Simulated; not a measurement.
# FeCl4: what a guessed cell relaxes into, part 2 of 4

Aim: relax a trial structure of FeCl4 and see where it ends.

DFT PBE, scalar-relativistic, plane waves, PAW.

### Step 3. Coarse relaxation

Input file input.yaml:

```yaml
crystal:
  lattice:
    - [4.90286566, 0.0, 0.0]
    - [0.0, 4.90286566, 0.0]
    - [0.0, 0.0, 4.90286566]
  atoms:
    - { symbol: Fe, position: [0.0, 0.0, 0.0], spin: 4.0 }
    - { symbol: Cl, position: [0.5, 0.5, 0.5] }
    - { symbol: Cl, position: [0.0, 0.5, 0.5] }
    - { symbol: Cl, position: [0.5, 0.0, 0.5] }
    - { symbol: Cl, position: [0.5, 0.5, 0.0] }
basis:
  ecutwfc: 420
kpoints:
  mp_grid: { grid: [4, 4, 4] }
hamiltonian:
  xc: pbe
scf:
  occupations: { method: gaussian, width: 0.1 }
  lower_state_search: "off"
output:
  forces: true
  stress: true
  eigenvalues: true
  populations: true
magnetization:
  spin_polarized: true
relax:
  adjacent_minimum: "off"
  f_tol: 0.04
  max_steps: 70
  cell: { stress_tol: 0.4 }
```

Started as:

```bash
$ dft run input.yaml --threads 1 --pin off --max-ram 2048MiB --backend cpu --events-out ev --progress --plain --runs-dir out
```

Log:

```text
Warning: RAYON_NUM_THREADS=1 ignored (pool sized by the plan → 1); use --threads N
Engine: dft, x86_64-unknown-linux-gnu
Pseudopotentials: kind: paw
Pseudopotential: Fe, paw, valence charge 16, recommended cutoff 420 eV (normal), Fe.paw
Pseudopotential: Cl, paw, valence charge 7, recommended cutoff 420 eV (normal), Cl.paw
Functional definition: PBE
  parameter kappa = 0.804
  parameter beta = 0.06672455060314922
  exchange = pbe_x(kappa = kappa, mu = beta*pi^2/3)
  correlation = pbe_c(beta = beta)
Crystal: 5 atoms, lattice volume = 117.856 Å³
Basis set: ecut = 420 eV, 2325 PW (Γ), exchange–correlation on 72×72×72 points (8 copies of the dense FFT grid, shifted against one another)
Bands: 29, of which v1, the nominal top of the filled ones, is band 22 counted from 1 (21 counted from 0)
Symmetry: 48 space group operations
Space group: Pm-3m (ITA 221), of the structure as read, at distance tolerance 4.9e-5 Å
Magnetic group: BNS 221.92 (UNI 1594), of the structure as read, at distance tolerance 4.9e-5 Å
k-points: 10 of 64
Non-local potential: Fe, projectors of the file, l = 0: 3, l = 1: 2, l = 2: 3, l = 3: 1
Non-local potential: Cl, projectors of the file, l = 0: 2, l = 1: 2, l = 2: 2
PAW form: soft (Blöchl's): semilocal exchange-correlation on the pseudo side does not see the compensation charge
PAW one-centre angular grid: Fe, 590 points (default); XC on 64 Gauss nodes
PAW one-centre angular grid: Cl, 110 points (default); XC on 64 Gauss nodes
Initial density: superposition of atomic densities (chi_scale 0.1, normalization cell, long waves kept (reshape's long-wave potential 0.07 eV rms))
Starting moments: Σ|m| = 4 μB on 1 of 5 sites
Initial wavefunctions: pseudopotential atomic-orbital guess
Functional: x = pbe(κ = 0.804, μ = 0.2195149727645171), c = pbe(β = 0.06672455060314922)
SCF iter   1: F=—  HF=-8812.029075 eV  |F-HF|=—  |Δ(HF+E_count)|=         —  Δρ=2.98e-1 (↑5.54e-2 ↓2.98e-1)  dr2=1.86e2  dr2_m=1.87e1  M=0.108 μB ∫|m|=0.323 μB  β_m=0.30  ethr=3.10e-3  ⟨swp⟩=6.6  Hψ=2399  notcnv=0
preconditioner: auto → Kerker (q_TF=auto, 2.315 Å⁻¹)  [metal: Δε(μ)=0.007 eV  Ē_g=9.122 eV  σ=0.100 eV  W_gap=0.04  n_scr=26 (ndim 8)  ℏωp=20.5 eV  f_vac=0.004  D(μ)=3.14/eV (n_scr^D=18)]
spin=Collinear: Kerker preconditioning applied to the charge; magnetization (m = ρ↑ − ρ↓) channel mixes plain (no charge-response kernel on spin).
SCF iter   2: F=—  HF=-8802.234061 eV  |F-HF|=—  |Δ(HF+E_count)|=    9.80e0  Δρ=1.19e-1 (↑9.70e-2 ↓1.19e-1)  dr2=4.64e1  dr2_m=4.05e-1  M=5.405 μB ∫|m|=5.405 μB  β_m=0.30  ethr=3.10e-3  ⟨swp⟩=4.0  Hψ=1659  notcnv=0  defer=35
SCF iter   3: F=—  HF=-8794.582556 eV  |F-HF|=—  |Δ(HF+E_count)|=    7.65e0  Δρ=8.94e-2 (↑3.34e-2 ↓8.94e-2)  dr2=1.78e1  dr2_m=1.02e0  M=5.553 μB ∫|m|=5.599 μB  β_m=0.30  ethr=3.10e-3  ⟨swp⟩=3.5  Hψ=1439  notcnv=0  defer=33
Mixer restart at iter 3: flushing history
spin-set hold released at iteration 3 (the charge has settled, or the pull on large starting moments outlasts its swing): the magnetisation degrees of freedom join the quasi-Newton model from the next iteration; the mixer history was flushed
SCF iter   4: F=—  HF=-8798.610485 eV  |F-HF|=—  |Δ(HF+E_count)|=    4.03e0  Δρ=2.06e-1 (↑2.72e-2 ↓2.06e-1)  dr2=7.24e1  dr2_m=1.13e1  M=1.498 μB ∫|m|=1.499 μB  β_m=0.18  ethr=3.10e-3  ⟨swp⟩=3.0  Hψ=1422  notcnv=0  defer=29  recentre
SCF iter   5: F=—  HF=-8793.971169 eV  |F-HF|=—  |Δ(HF+E_count)|=    4.64e0  Δρ=1.07e-1 (↑2.72e-2 ↓1.07e-1)  dr2=2.23e1  dr2_m=3.92e0  M=2.285 μB ∫|m|=2.548 μB  β_m=0.19  ethr=3.10e-3  ⟨swp⟩=3.0  Hψ=1271  notcnv=0  defer=40
SCF iter   6: F=—  HF=-8793.715306 eV  |F-HF|=—  |Δ(HF+E_count)|=   2.56e-1  Δρ=2.26e-2 (↑1.69e-2 ↓2.26e-2)  dr2=9.45e-1  dr2_m=3.22e-1  M=3.624 μB ∫|m|=3.745 μB  β_m=0.16  ethr=3.10e-3  ⟨swp⟩=2.6  Hψ=792  notcnv=0  defer=14
SCF iter   7: F=—  HF=-8793.811045 eV  |F-HF|=—  |Δ(HF+E_count)|=   9.57e-2  Δρ=8.42e-2 (↑1.77e-2 ↓8.42e-2)  dr2=1.29e1  dr2_m=2.29e0  M=2.432 μB ∫|m|=2.782 μB  β_m=0.03  ethr=2.15e-3  ⟨swp⟩=1.6  Hψ=634  notcnv=0  defer=14  recentre
SCF iter   8: F=—  HF=-8793.779925 eV  |F-HF|=—  |Δ(HF+E_count)|=   3.11e-2  Δρ=3.99e-2 (↑1.59e-2 ↓3.99e-2)  dr2=4.43e0  dr2_m=1.92e-1  M=4.387 μB ∫|m|=4.506 μB  β_m=0.05  ethr=2.15e-3  ⟨swp⟩=2.0  Hψ=696  notcnv=0  defer=14
SCF iter   9: F=—  HF=-8793.775628 eV  |F-HF|=—  |Δ(HF+E_count)|=   4.30e-3  Δρ=5.31e-2 (↑1.23e-2 ↓5.31e-2)  dr2=4.29e0  dr2_m=9.61e-1  M=2.794 μB ∫|m|=3.348 μB  β_m=0.02  ethr=2.15e-3  ⟨swp⟩=1.5  Hψ=746  notcnv=0  defer=15
SCF iter  10: F=—  HF=-8793.779243 eV  |F-HF|=—  |Δ(HF+E_count)|=   3.62e-3  Δρ=4.23e-2 (↑9.07e-3 ↓4.23e-2)  dr2=2.38e0  dr2_m=5.87e-1  M=2.919 μB ∫|m|=3.523 μB  β_m=0.04  ethr=2.15e-3  ⟨swp⟩=1.0  Hψ=594  notcnv=0  defer=15
SCF iter  11: F=—  HF=-8794.022654 eV  |F-HF|=—  |Δ(HF+E_count)|=   2.43e-1  Δρ=6.63e-2 (↑1.59e-2 ↓6.63e-2)  dr2=1.08e1  dr2_m=1.09e0  M=4.678 μB ∫|m|=4.720 μB  β_m=0.07  ethr=2.15e-3  ⟨swp⟩=1.6  Hψ=590  notcnv=0  defer=15  recentre
SCF iter  12: F=—  HF=-8793.909688 eV  |F-HF|=—  |Δ(HF+E_count)|=   1.13e-1  Δρ=5.07e-2 (↑1.12e-2 ↓5.07e-2)  dr2=6.33e0  dr2_m=6.20e-1  M=4.329 μB ∫|m|=4.554 μB  β_m=0.05  ethr=2.15e-3  ⟨swp⟩=1.0  Hψ=740  notcnv=0  defer=15
SCF iter  13: F=—  HF=-8793.829713 eV  |F-HF|=—  |Δ(HF+E_count)|=   8.00e-2  Δρ=1.81e-2 (↑1.78e-3 ↓1.81e-2)  dr2=3.80e-1  dr2_m=8.47e-2  M=3.570 μB ∫|m|=4.134 μB  β_m=0.10  ethr=2.15e-3  ⟨swp⟩=1.4  Hψ=582  notcnv=0  defer=15
SCF iter  14: F=—  HF=-8793.847521 eV  |F-HF|=—  |Δ(HF+E_count)|=   1.78e-2  Δρ=2.18e-2 (↑1.32e-3 ↓2.18e-2)  dr2=6.09e-1  dr2_m=1.30e-1  M=3.656 μB ∫|m|=4.181 μB  β_m=0.13  ethr=8.63e-4  ⟨swp⟩=1.3  Hψ=575  notcnv=0  defer=15
SCF iter  15: F=—  HF=-8793.866547 eV  |F-HF|=—  |Δ(HF+E_count)|=   1.90e-2  Δρ=3.46e-2 (↑4.69e-3 ↓3.46e-2)  dr2=2.40e0  dr2_m=3.09e-1  M=3.964 μB ∫|m|=4.332 μB  β_m=0.10  ethr=8.63e-4  ⟨swp⟩=1.4  Hψ=642  notcnv=0  defer=15  recentre
SCF iter  16: F=—  HF=-8793.863010 eV  |F-HF|=—  |Δ(HF+E_count)|=   3.54e-3  Δρ=3.23e-2 (↑4.21e-3 ↓3.23e-2)  dr2=2.07e0  dr2_m=2.71e-1  M=3.914 μB ∫|m|=4.303 μB  β_m=0.07  ethr=8.63e-4  ⟨swp⟩=1.0  Hψ=599  notcnv=0  defer=15
SCF iter  17: F=—  HF=-8793.884981 eV  |F-HF|=—  |Δ(HF+E_count)|=   2.20e-2  Δρ=3.23e-2 (↑3.91e-3 ↓3.23e-2)  dr2=2.01e0  dr2_m=2.68e-1  M=3.830 μB ∫|m|=4.364 μB  β_m=0.01  ethr=8.63e-4  ⟨swp⟩=1.0  Hψ=564  notcnv=0  defer=15
SCF iter  18: F=—  HF=-8793.907725 eV  |F-HF|=—  |Δ(HF+E_count)|=   2.27e-2  Δρ=3.71e-2 (↑4.85e-3 ↓3.71e-2)  dr2=2.69e0  dr2_m=3.37e-1  M=3.871 μB ∫|m|=4.494 μB  β_m=0.02  ethr=8.63e-4  ⟨swp⟩=1.4  Hψ=585  notcnv=0  defer=15
SCF iter  19: F=—  HF=-8793.939577 eV  |F-HF|=—  |Δ(HF+E_count)|=   3.19e-2  Δρ=2.26e-2 (↑2.32e-3 ↓2.26e-2)  dr2=8.96e-1  dr2_m=1.20e-1  M=3.462 μB ∫|m|=4.383 μB  β_m=0.01  ethr=8.63e-4  ⟨swp⟩=1.0  Hψ=574  notcnv=0  defer=15
SCF iter  20: F=—  HF=-8794.023335 eV  |F-HF|=—  |Δ(HF+E_count)|=   8.38e-2  Δρ=1.81e-2 (↑6.82e-3 ↓1.81e-2)  dr2=3.26e-1  dr2_m=1.22e-1  M=2.677 μB ∫|m|=4.216 μB  β_m=0.03  ethr=8.63e-4  ⟨swp⟩=1.5  Hψ=672  notcnv=0  defer=17
SCF iter  21: F=—  HF=-8794.115239 eV  |F-HF|=—  |Δ(HF+E_count)|=   9.19e-2  Δρ=8.54e-3 (↑8.54e-3 ↓8.07e-3)  dr2=1.45e-1  dr2_m=3.44e-2  M=2.479 μB ∫|m|=4.712 μB  β_m=0.13  ethr=7.40e-4  ⟨swp⟩=2.2  Hψ=844  notcnv=0  defer=26
SCF iter  22: F=—  HF=-8794.107081 eV  |F-HF|=—  |Δ(HF+E_count)|=   8.16e-3  Δρ=9.26e-3 (↑8.29e-3 ↓9.26e-3)  dr2=1.84e-1  dr2_m=6.04e-2  M=2.301 μB ∫|m|=4.634 μB  β_m=0.57  ethr=3.30e-4  ⟨swp⟩=1.5  Hψ=610  notcnv=0  defer=26
SCF iter  23: F=—  HF=-8794.149632 eV  |F-HF|=—  |Δ(HF+E_count)|=   4.26e-2  Δρ=1.63e-2 (↑7.66e-3 ↓1.63e-2)  dr2=5.79e-1  dr2_m=1.08e-1  M=1.913 μB ∫|m|=4.701 μB  β_m=0.66  ethr=3.30e-4  ⟨swp⟩=1.5  Hψ=634  notcnv=0  defer=30  recentre
SCF iter  24: F=—  HF=-8794.165956 eV  |F-HF|=—  |Δ(HF+E_count)|=   1.63e-2  Δρ=2.12e-2 (↑5.34e-3 ↓2.12e-2)  dr2=8.41e-1  dr2_m=1.29e-1  M=1.755 μB ∫|m|=4.667 μB  β_m=0.60  ethr=3.30e-4  ⟨swp⟩=1.5  Hψ=592  notcnv=0  defer=30
SCF iter  25: F=—  HF=-8794.149807 eV  |F-HF|=—  |Δ(HF+E_count)|=   1.61e-2  Δρ=1.90e-2 (↑1.26e-3 ↓1.90e-2)  dr2=7.15e-1  dr2_m=9.20e-2  M=1.746 μB ∫|m|=4.700 μB  β_m=0.47  ethr=3.30e-4  ⟨swp⟩=1.5  Hψ=658  notcnv=0  defer=30
SCF iter  26: F=—  HF=-8794.145195 eV  |F-HF|=—  |Δ(HF+E_count)|=   4.61e-3  Δρ=1.65e-2 (↑1.51e-3 ↓1.65e-2)  dr2=5.44e-1  dr2_m=6.79e-2  M=1.813 μB ∫|m|=4.699 μB  β_m=0.39  ethr=3.30e-4  ⟨swp⟩=1.0  Hψ=664  notcnv=0  defer=31
SCF iter  27: F=—  HF=-8794.148714 eV  |F-HF|=—  |Δ(HF+E_count)|=   3.52e-3  Δρ=1.87e-2 (↑1.47e-3 ↓1.87e-2)  dr2=7.00e-1  dr2_m=8.74e-2  M=1.753 μB ∫|m|=4.700 μB  β_m=0.24  ethr=3.30e-4  ⟨swp⟩=1.0  Hψ=543  notcnv=0  defer=31
SCF iter  28: F=—  HF=-8794.134894 eV  |F-HF|=—  |Δ(HF+E_count)|=   1.38e-2  Δρ=8.99e-3 (↑5.44e-3 ↓8.99e-3)  dr2=1.25e-1  dr2_m=3.92e-2  M=2.472 μB ∫|m|=4.721 μB  β_m=0.26  ethr=3.30e-4  ⟨swp⟩=1.5  Hψ=578  notcnv=0  defer=31
SCF iter  29: F=—  HF=-8794.140009 eV  |F-HF|=—  |Δ(HF+E_count)|=   5.11e-3  Δρ=3.35e-3 (↑2.62e-3 ↓3.35e-3)  dr2=2.09e-2  dr2_m=6.92e-3  M=2.356 μB ∫|m|=4.693 μB  β_m=0.68  ethr=2.85e-4  ⟨swp⟩=1.0  Hψ=732  notcnv=0  defer=33
SCF iter  30: F=—  HF=-8794.142368 eV  |F-HF|=—  |Δ(HF+E_count)|=   2.36e-3  Δρ=3.63e-3 (↑7.99e-4 ↓3.63e-3)  dr2=2.22e-2  dr2_m=3.60e-3  M=2.181 μB ∫|m|=4.670 μB  β_m=0.78  ethr=4.75e-5  ⟨swp⟩=1.0  Hψ=552  notcnv=0  defer=33
SCF iter  31: F=—  HF=-8794.142039 eV  |F-HF|=—  |Δ(HF+E_count)|=   3.29e-4  Δρ=5.95e-4 (↑9.52e-5 ↓5.95e-4)  dr2=4.56e-4  dr2_m=9.56e-5  M=2.258 μB ∫|m|=4.672 μB  β_m=0.89  ethr=4.75e-5  ⟨swp⟩=1.0  Hψ=544  notcnv=0  defer=33
SCF iter  32: F=—  HF=-8794.142068 eV  |F-HF|=—  |Δ(HF+E_count)|=   2.85e-5  Δρ=3.88e-4 (↑6.34e-5 ↓3.88e-4)  dr2=2.11e-4  dr2_m=3.92e-5  M=2.261 μB ∫|m|=4.672 μB  β_m=0.75  ethr=1.04e-6  ⟨swp⟩=1.0  Hψ=544  notcnv=0  defer=33
SCF iter  33: F=—  HF=-8794.142075 eV  |F-HF|=—  |Δ(HF+E_count)|=   7.11e-6  Δρ=1.35e-4 (↑3.23e-5 ↓1.35e-4)  dr2=2.81e-5  dr2_m=5.51e-6  M=2.265 μB ∫|m|=4.672 μB  β_m=0.85  ethr=4.79e-7  ⟨swp⟩=1.0  Hψ=544  notcnv=0  defer=33
SCF iter  34: F=—  HF=-8794.142077 eV  |F-HF|=—  |Δ(HF+E_count)|=   2.34e-6  Δρ=6.43e-5 (↑1.57e-5 ↓6.43e-5)  dr2=6.97e-6  dr2_m=1.09e-6  M=2.267 μB ∫|m|=4.672 μB  β_m=0.69  ethr=6.39e-8  ⟨swp⟩=1.0  Hψ=544  notcnv=0  defer=33
SCF iter  35: F=—  HF=-8794.142077 eV  |F-HF|=—  |Δ(HF+E_count)|=   5.67e-8  Δρ=2.65e-5 (↑7.79e-6 ↓2.65e-5)  dr2=1.43e-6  dr2_m=1.82e-7  M=2.269 μB ∫|m|=4.672 μB  β_m=0.53  ethr=1.58e-8  ⟨swp⟩=1.1  Hψ=546  notcnv=0  defer=33
SCF iter  36: F=-8794.142077 eV  HF=-8794.142077 eV  |F-HF|=1.83e-8  |Δ(HF+E_count)|=   1.99e-8  Δρ=3.09e-6 (↑1.02e-6 ↓3.09e-6)  dr2=2.35e-8  dr2_m=1.86e-9  M=2.268 μB ∫|m|=4.672 μB  ethr=2.27e-10  ⟨swp⟩=6.7  Hψ=2308  notcnv=0
SCF 1 converged in 36 iterations: F = -8794.142077 eV  dr2 = 2.35e-8
relax step   1: F+E_penalty+E_count = -8794.14207708 eV  Δ(F+E_penalty+E_count) = +0.000e0 eV  max|allowed force component| = 7.323e-30 eV/Å  Δτ_max = 0.0000 Å  P = +4.817 GPa  Ω = 117.856 Å³  (36 SCF iters, dr2 threshold 1.00e-7 eV, accepted)
[... 22 lines left out ...]
relax step   2: F+E_penalty+E_count = -8794.32519677 eV  Δ(F+E_penalty+E_count) = -1.831e-1 eV  max|allowed force component| = 2.584e-30 eV/Å  Δτ_max = 0.0000 Å  P = +1.976 GPa  Ω = 126.763 Å³  energy of the carried Pulay correction = -9.774e-4 eV  (14 SCF iters, dr2 threshold 5.00e-7 eV, accepted)
[... 18 lines left out ...]
relax step   3: F+E_penalty+E_count = -8794.37385300 eV  Δ(F+E_penalty+E_count) = -4.866e-2 eV  max|allowed force component| = 1.325e-29 eV/Å  Δτ_max = 0.0000 Å  P = +0.348 GPa  Ω = 133.794 Å³  energy of the carried Pulay correction = -1.700e-3 eV  (13 SCF iters, dr2 threshold 5.00e-7 eV, accepted)
[... 28 lines left out ...]
relax step   4: F+E_penalty+E_count = -8794.37600844 eV  Δ(F+E_penalty+E_count) = -2.155e-3 eV  max|allowed force component| = 1.672e-29 eV/Å  Δτ_max = 0.0000 Å  P = +0.371 GPa  Ω = 133.794 Å³  stress off target by 3.71e-1 GPa  SCF on the basis re-selected at this cell (its energy is not comparable with the rows above)  (23 SCF iters)
basis re-selected at this cell: Δ(F+E_penalty+E_count) = -2.155e-3 eV, ΔP = +0.023 GPa vs the last step (what re-selecting the basis moved, of the pressure what is left beyond the Pulay correction that the steps carried, after the strain that the cell walked since its last selection, with what the two solves' SCF thresholds leave and, on support functions, any second-order correction that the steps lacked; it is no measure of the basis error at this ecutwfc). This SCF's stress stands 3.71e-1 GPa from its target on what of the cell is left free (relax.cell.stress_tol is 4.00e-1 GPa) and its largest allowed force component is 1.67e-29 eV/Å (relax.f_tol is 4.00e-2 eV/Å): within both
SCF converged after 23 iterations
Magnetization: 2.2898 μB (23.1449 up, 20.8551 down)
Absolute magnetization: 4.6794 μB (∫|ρ↑−ρ↓|, with the PAW one-centre terms)
Spin contamination: 1.1822 ħ² per cell (⟨S²⟩ above its minimum at these occupations)
Per-site moments (μB) at R_I (Å): [(3.4131871370145834, 1.4918356675801567), (-0.4815928456380967, 1.0548871169618892), (-0.18796043079104538, 1.0548871169618892), (-0.18796043079104516, 1.0548871169618892), (-0.18796043079104519, 1.0548871169618892)]
Free energy (F): -8794.376008 eV
Harris-Foulkes:  -8794.376008 eV  (|F-HF|=6.18e-11)
Internal energy: -8794.308811 eV  (E = F + TS)
E sigma→0 (E₀):  -8794.342410 eV
Entropy (-TS):   -0.067197 eV (-13.439 meV/atom)
Fermi energy:    3.518776 eV
--- Per-component energies (eV) ---
  E_band       = -537.056238
  E_kinetic    = 979.978100
  E_local      = -4435.207128  (includes V_loc(G=0)·N_el)
  E_nonlocal   = 353.497670
  E_hartree    = 1746.090924
  E_xc         = -535.894712
  E_vxc        = -625.575033  (∫ρ·V_xc dr)
  E_paw        = -4012.752164  (= ΣΔE_a)
  E_vpaw       = -301.933892  (= ΣTr[D̂ρ^β])
  E_aug_tail   = 0.001264  (compensation charges beyond the density's cutoff)
  E_ewald      = -2890.022767
  E_smearing   = -0.067197  (= −TS)
  E_closure    = 0.000000  (closes the sum)
  Σ components = -8794.376008   (vs F -8794.376008, Δ=0.00e0)
--- Forces (eV/Å), atoms counted from 1 ---
  atom   1  Fe     0.00000000     0.00000000     0.00000000
  atom   2  Cl     0.00000000     0.00000000    -0.00000000
  atom   3  Cl    -0.00000000    -0.00000000     0.00000000
  atom   4  Cl     0.00000000     0.00000000    -0.00000000
  atom   5  Cl     0.00000000    -0.00000000    -0.00000000
  max |Σ_I F_I| component: 4.26e-29 eV/Å
--- Stress (GPa, compression-positive) ---
        0.370940      -0.000000      -0.000000
       -0.000000       0.370940      -0.000000
       -0.000000      -0.000000       0.370940
  P = ⅓ Tr σ = 0.3709 GPa (3.709 kbar)
--- Band table (eV; the first three rows and the last of 20) ---
  k-point 0 ↑: bands = ["-85.1987", "-51.3248", "-51.3248", "-51.3248", "-13.3256", "-10.7962", "-10.7962", "-9.6303", "-2.6675", "-2.6675", "-2.6675", "0.5955", "0.5955", "0.5955", "1.1544", "1.1544", "1.1544", "1.2450", "1.2450", "1.2450", "1.3699", "1.3699", "2.8069", "5.0386", "5.0386", "5.0386", "9.6247", "9.6247", "9.6247"]
[... 3 lines left out ...]
--- Relaxed structure (3 steps of the walk, 3 accepted, 1 SCFs on fresh bases) ---
  F+E_penalty+E_count = -8794.37600844 eV   max|allowed force component| = 1.672e-29 eV/Å   (the final SCF, on the basis selected at the relaxed cell)
  cell:  # Å, volume = 133.7938 Å³
    - [5.114604203451584, 1.5407439555097885e-33, 6.419766481290786e-34]
    - [1.5407439555097885e-33, 5.114604203451584, -1.2839532962581574e-34]
    - [1.2839532962581574e-34, -1.2839532962581574e-34, 5.114604203451584]
  atoms:
    - { symbol: Fe, position: [2.7169856105525147e-35, -2.4469237878146587e-35, -3.31439509720704e-36] }
    - { symbol: Cl, position: [0.49999999999999994, 0.49999999999999994, 0.49999999999999994] }
    - { symbol: Cl, position: [9.820429917601254e-37, 0.49999999999999994, 0.49999999999999994] }
    - { symbol: Cl, position: [0.49999999999999994, 4.992051874811001e-36, 0.49999999999999994] }
    - { symbol: Cl, position: [0.49999999999999994, 0.49999999999999994, 1.5958198616147773e-36] }
--- Löwdin populations: 5 sites ---
  site symbol       q [e]    m [muB]
     0     Fe     15.0324     3.4860
     1     Cl      6.7669    -0.5196
     2     Cl      7.3395    -0.2213
     3     Cl      7.3395    -0.2213
     4     Cl      7.3395    -0.2213
  spilling = 0.004143 (of n_electrons = 44.000000)
```

It took 32 s on 1 thread of Intel Xeon Platinum 8375C at 2.90GHz (Ice Lake), shared host; peak memory 0.44 GiB.

The steps of the relaxation:

| step | E - E(step 1) (eV/cell) | largest force component (eV/Å) | pressure (GPa) | volume (Å³) |
| --- | --- | --- | --- | --- |
| 1 | 0.0000 | 0.0000 | 4.82 | 117.86 |
| 2 | -0.1831 | 0.0000 | 1.98 | 126.76 |
| 3 | -0.2318 | 0.0000 | 0.35 | 133.79 |
| 4 | -0.2339 | 0.0000 | 0.37 | 133.79 |

Step 1 is the start. Step 4 repeats the geometry before it on a plane-wave basis chosen anew for that cell, so its energy need not be comparable with the rows above.

|  | before | after | change |
| --- | --- | --- | --- |
| a (Å) | 4.903 | 5.115 | +4.3 % |
| b (Å) | 4.903 | 5.115 | +4.3 % |
| c (Å) | 4.903 | 5.115 | +4.3 % |
| volume (Å³/atom) | 23.57 | 26.76 | +13.5 % |
| shortest distance (Å) | 2.451 | 2.557 | +4.3 % |
| space group (0.01 Å) | Pm-3m | Pm-3m | same |


The run keeps the 48 symmetry operations of the start, so it could not have lowered the symmetry.

Site by site:

```csv
atom,moment in the atom's sphere (μB),Löwdin electrons
Fe1,3.41,15.03
Cl2,-0.48,6.77
Cl3,-0.19,7.34
Cl4,-0.19,7.34
Cl5,-0.19,7.34
```

The Löwdin counts miss 0.18 of the 44 electrons, which the atomic orbitals do not span, so they are no charges.

[end of part 2 of 4]
